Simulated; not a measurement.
# LaF4: a trial structure relaxed

The task: take a trial cell of LaF4 to zero force and stress.

Program: an electronic-structure code. Level of theory: DFT PBE, scalar-relativistic, plane waves, PAW. These are calculated values, not measurements.

## 1. The structure to begin with

Symmetry: P6/mmm, No. 191, hexagonal system. The conventional cell has a = 3.549 Å, b = 3.549 Å, c = 7.244 Å, α = 90.00°, β = 90.00°, γ = 120.00°. Around La (site symmetry 6/mmm) lie 12 F at 2.19 Å. F (site symmetry 3m) has 4 F at 1.55 to 2.05 Å and 3 La at 2.19 Å as nearest neighbours.

Coordinates:

```
CELL_PARAMETERS angstrom
3.54919 0.00000 0.00000
-1.77459 3.07369 0.00000
0.00000 0.00000 7.24405
ATOMIC_POSITIONS crystal
La 0.00000 0.00000 0.50000
F 0.33333 0.66667 0.39276
F 0.66667 0.33333 0.39276
F 0.66667 0.33333 0.60724
F 0.33333 0.66667 0.60724
```

Recipe of the guess: random cell by space group and Wyckoff sites (P6/mmm, No. 191). The dimensions are guesses.

## 2. Probe: one point on a coarse mesh

File input.yaml:

```yaml
crystal:
  lattice:
    - [3.54918579, 0.0, 0.0]
    - [-1.7745929, 3.07368506, 0.0]
    - [0.0, 0.0, 7.24404719]
  atoms:
    - { symbol: La, position: [0.0, 0.0, 0.5] }
    - { symbol: F, position: [0.33333333, 0.66666667, 0.39276411] }
    - { symbol: F, position: [0.66666667, 0.33333333, 0.39276411] }
    - { symbol: F, position: [0.66666667, 0.33333333, 0.60723589] }
    - { symbol: F, position: [0.33333333, 0.66666667, 0.60723589] }
basis:
  ecutwfc: 420
kpoints:
  mp_grid: { grid: [6, 6, 4] }
hamiltonian:
  xc: pbe
scf:
  occupations: { method: gaussian, width: 0.1 }
  lower_state_search: "off"
output:
  forces: true
  stress: true
  eigenvalues: true
```

Command:

```sh
$ dft run input.yaml --threads 1 --pin off --max-ram 2560MiB --backend cpu --events-out ev --progress --plain --runs-dir out
```

The log of the run (excerpt; [...] marks lines left out):

```text
[...]
SCF converged after 7 iterations
Free energy (F): -9474.390236 eV
[...]
E sigma→0 (E₀):  -9474.385430 eV
Entropy (-TS):   -0.009612 eV (-1.922 meV/atom)
Fermi energy:    5.256914 eV
[...]
--- Forces (eV/Å), atoms counted from 1 ---
  atom   1  La     0.00000000    -0.00000000     0.00000000
  atom   2  F     -0.00000000     0.00000000   -15.71321619
  atom   3  F      0.00000000    -0.00000000   -15.71321619
  atom   4  F      0.00000000    -0.00000000    15.71321619
  atom   5  F     -0.00000000     0.00000000    15.71321619
[...]
--- Stress (GPa, compression-positive) ---
       95.855504       0.000000       0.000000
        0.000000      95.855504       0.000000
        0.000000       0.000000      98.972786
  P = ⅓ Tr σ = 96.8946 GPa (968.946 kbar)
--- Band table (eV; the first three rows and the last of 21) ---
  k-point 0: bands = ["-26.7426", "-19.8992", "-19.0923", "-18.8736", "-15.6094", "-8.8962", "-8.8962", "-6.4687", "-4.6748", "-4.6748", "-4.0413", "-1.6952", "-0.9374", "-0.9374", "1.6662", "1.6662", "3.7196", "3.7196", "3.7334", "5.6967", "9.0649", "11.5364", "11.5364", "11.8692"]
[...]
```

Wall time 2.9 s (1 thread of Arm Neoverse V2, shared host); peak memory 0.34 GiB.

Read-out: pressure 96.9 GPa, largest force 15.71 eV/Å, gap on this mesh none (metal). A guess like this is first relaxed loosely on the coarse mesh.

[end of part 1 of 3]
